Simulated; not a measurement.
# Ta3Ga2: the cost of one run

Method: DFT PBE, scalar-relativistic, plane waves, PAW.

**1. The structure to begin with**

Symmetry: P-62m, No. 189, hexagonal system. The conventional cell has a = 4.704 Å, b = 4.704 Å, c = 5.060 Å, α = 90.00°, β = 90.00°, γ = 120.00°. Ta (site symmetry m2m) is surrounded by 4 Ta at 2.54 Å. Ga (site symmetry -6) has 3 Ga at 2.72 Å and 6 Ta at 2.92 Å as nearest neighbours.

As a file:

```xyz
5
Lattice="4.7038 0.0000 0.0000 -2.3519 4.0736 0.0000 0.0000 0.0000 5.0605" Properties=species:S:1:pos:R:3 pbc="T T T"
Ta    1.8026    0.0000    0.0000
Ta   -0.9013    1.5611    0.0000
Ta    1.4506    2.5125    0.0000
Ga    0.0000    2.7157    2.5302
Ga    2.3519    1.3579    2.5302
```

Recipe of the guess: random cell by space group and Wyckoff sites (P-62m, No. 189). The dimensions are guesses.

**2. A first look at the guess**

The input, input.yaml:

```yaml
crystal:
  lattice:
    - [4.70378367, 0.0, 0.0]
    - [-2.35189183, 4.07359615, 0.0]
    - [0.0, 0.0, 5.06045608]
  atoms:
    - { symbol: Ta, position: [0.38322345, 0.0, 0.0] }
    - { symbol: Ta, position: [0.0, 0.38322345, 0.0] }
    - { symbol: Ta, position: [0.61677655, 0.61677655, 0.0] }
    - { symbol: Ga, position: [0.33333333, 0.66666667, 0.5] }
    - { symbol: Ga, position: [0.66666667, 0.33333333, 0.5] }
basis:
  ecutwfc: 420
kpoints:
  mp_grid: { grid: [6, 6, 4] }
hamiltonian:
  xc: pbe
scf:
  occupations: { method: gaussian, width: 0.1 }
  lower_state_search: "off"
output:
  forces: true
  stress: true
  eigenvalues: true
```

The run is started by

```console
> dft run input.yaml --threads 1 --pin off --max-ram 2560MiB --backend cpu --events-out ev --progress --plain --runs-dir out
```

**Question.** How long does this run take on 1 thread of Intel Xeon Platinum 8375C at 2.90GHz (Ice Lake), shared host, and how much memory does it need?

About 6.6 s, with a peak of 0.38 GiB.
